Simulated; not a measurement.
# BeH2 (beryllium dihydride): B2PLYP/3-21G

What is the electronic atomisation energy of BeH2 (beryllium dihydride) at B2PLYP/3-21G? 

The results are computed with an electronic-structure code.

62 further runs of the same task are left out: 62 set aside as unsound or not needed.

### Step 1. The molecule

BeH2 has 3 atoms, charge 0, and is taken as a singlet. As SMILES, `[BeH2]`. The shape comes from GFN2-xTB, which is rough for such elements, and wasn't checked as a minimum.

Bond lengths: Be1–H2 1.279 Å, Be1–H3 1.280 Å. Angles: H2–Be1–H3 179.9°.

### Step 2. A single-point energy at B2PLYP/3-21G

Input file in.yaml:

```yaml
crystal:
  periodic: [false, false, false]
  atoms:
    - {symbol: Be, position_ang: [0.000610, -0.000320, 0.000290]}
    - {symbol: H, position_ang: [0.710620, 0.942160, 0.493580]}
    - {symbol: H, position_ang: [-0.711220, -0.941840, -0.493870]}
basis:
  gaussian:
    orbitals: 3-21G.json
hamiltonian:
  xc: {name: B2PLYP}
correlation:
  frozen_orbitals: {Be: 0, H: 0}
accuracy: high
```

The basis set 3-21G is read from a file made from the Basis Set Exchange's data (not shown).

The run is started by

```
$ dft run in.yaml --threads 1 --pin off --max-ram 2610MiB --events-out events.jsonl --progress --plain --runs-dir runs
```

Standard output:

```text
Warning: RAYON_NUM_THREADS=1 ignored (pool sized by the plan → 1); use --threads N
Functional definition: B2PLYP
  name "B2PLYP"
  parameter a = 0.53
  parameter c = 0.27
  exchange = (1 - a)*b88_x + a*exact_x
  correlation = (1 - c)*lyp_c + c*(mp2_os + mp2_ss)
242 factors; integrals over basis functions are off by at most 4.2e-9 eV
mean field evaluation 1: about -428.9159 eV, gradient 5.6e0 eV
mean field evaluation 2: about -428.9095 eV, gradient 5.5e0 eV
mean field evaluation 4: about -429.0402 eV, gradient 1.1e-1 eV
mean field evaluation 8: about -429.0401 eV, gradient 4.7e-5 eV
mean field -429.04011556 eV, -15.7669334329 hartree, gradient 6.3e-8 eV, S^2 0.000000; 0 other end points of the search recorded, 0 dependent functions left out
reference -429.04013458 eV, -15.7669341319 hartree; 3, 3 occupied and 10, 10 virtual orbitals, 242 factors
second order -0.97300691 eV of doubles, -0.00000000 eV of singles
Total energy: -429.30284644 eV, -15.7765886149 hartree
```

It took 0.46 s on 1 thread of Arm Neoverse V1, shared host.

### Step 3. The Be atom, same level

Input file molecule.yaml:

```yaml
crystal:
  periodic: [false, false, false]
  atoms:
    - {symbol: Be, position_ang: [0.000000, 0.000000, 0.000000]}
basis:
  gaussian: {orbitals: 3-21G.json}
hamiltonian: {xc: {name: B2PLYP}}
correlation: {frozen_orbitals: {Be: 0}}
accuracy: high
```

The basis set 3-21G is read from a file made from the Basis Set Exchange's data (not shown).

Run the same way, it converges to -14.55959 Eh (log not shown).

### Step 4. The H atom

Input file job.yaml:

```yaml
crystal:
  periodic: [false, false, false]
  atoms:
    - {symbol: H, position_ang: [0.000000, 0.000000, 0.000000]}
basis:
  gaussian:
    orbitals: 3-21G.json
magnetization:
  spin_polarized: true
  initial_magnetization: 1
hamiltonian:
  xc: {name: B2PLYP}
correlation:
  frozen_orbitals: {H: 0}
accuracy: high
```

The basis set 3-21G is read from a file made from the Basis Set Exchange's data (not shown).

Run the same way, it converges to -0.49431 Eh (log not shown).

### Step 5. Summary of results

At B2PLYP/3-21G:

| quantity | value |
| --- | --- |
| molecule: total energy | -15.77659 Eh |
| Be atom: total energy | -14.55959 Eh |
| H atom: total energy | -0.49431 Eh |
| H atom: ⟨S²⟩ | 0.750 |
| electronic atomisation energy | 6.214 eV |

**Reading.** Taking the molecule apart into free atoms costs 6.21 eV (600 kJ/mol), before zero-point energy and without spin-orbit coupling. The basis has no polarisation functions, which makes bonds too weak.
